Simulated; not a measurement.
# AlSiP: the cost of one run

Computed with an electronic-structure code (DFT PBE+D3(BJ), scalar-relativistic, plane waves, PAW, unless a step's input says otherwise).

5 further runs of the same task are left out: 5 set aside as unsound or not needed.

### Step 1. The structure to begin with

It takes space group P3m1 (No. 156, trigonal). Conventional cell: a = 3.926 Å, b = 3.926 Å, c = 28.000 Å, α = 90.00°, β = 90.00°, γ = 120.00°. Around Al (site symmetry 3m) lie 3 P at 2.27 Å. P (site symmetry 3m) has 3 Al at 2.27 Å in its first shell of neighbours.

Structure file:

```
CELL_PARAMETERS angstrom
3.92631 0.00000 0.00000
-1.96315 3.40028 0.00000
0.00000 0.00000 28.00000
ATOMIC_POSITIONS crystal
Al 0.33333 0.66667 0.50016
P 0.66667 0.33333 0.49984
```

This sheet was relaxed beforehand with the same method; its gap on the mesh is 2.39 eV.

### Step 2. Plan of the scan

Atoms count from 1 in the order of the input.

Si is moved over the surface cell; relaxed at each place: the height of the adsorbate's atoms; substrate rigid; the origin of the map has the adsorbate above Al1.

The axes are (1) position of Si3 along the first surface vector, from above Al1: 6 values from 0.000 to 0.833, periodic; (2) position of Si3 along the second surface vector, from above Al1: 6 values from 0.000 to 0.833, periodic.

Relaxed at each point: the height of the adsorbate's atoms; substrate rigid. Points are written as (first, second).

The two vectors of the plane (Å): (3.926, 0.000, 0.000); (-1.963, 3.400, 0.000).

### Step 3. The run at (0/6, 0/6) of the map's two axes

Input file input.yaml:

```yaml
crystal:
  lattice:
    - [3.9263062861, 0.0, 0.0]
    - [-1.963153143, 3.4002809868, 0.0]
    - [0.0, 0.0, 15.5087552725]
  atoms:
    - { symbol: Al, position: [0.3333333333, 0.6666666667, 0.2584833665] }
    - { symbol: P, position: [0.6666666667, 0.3333333333, 0.2579188291] }
    - { symbol: Si, position: [0.3333333333, 0.6666666667, 0.4080762873], spin: 2.0 }
basis:
  ecutwfc: 420
kpoints:
  mp_grid: { grid: [9, 9, 1] }
hamiltonian:
  xc: pbe
  pseudopotentials: { kind: paw, paw: { folder: soft_1 } }
  dispersion: d3bj
scf:
  occupations: { method: gaussian, width: 0.05 }
output:
  forces: true
  eigenvalues: true
  populations: true
magnetization:
  spin_polarized: true
relax:
  adjacent_minimum: "off"
  f_tol: 0.025
  max_steps: 16
  constraints: [{ sites: [0, 1] }, { sites: [2], fix: xy }]
efield:
  axis: 3
  dipole_correction: true
  ramp_width: 0.04
```

Run with:

```bash
$ dft run input.yaml --threads 1 --pin off --max-ram 3072MiB --backend cpu --events-out ev --progress --plain --runs-dir out
```

**Question.** How long does this run take on 1 thread of Intel Xeon Platinum 8375C at 2.90GHz (Ice Lake), shared host, and how much memory does it need?

About 30 s, with a peak of 0.46 GiB.
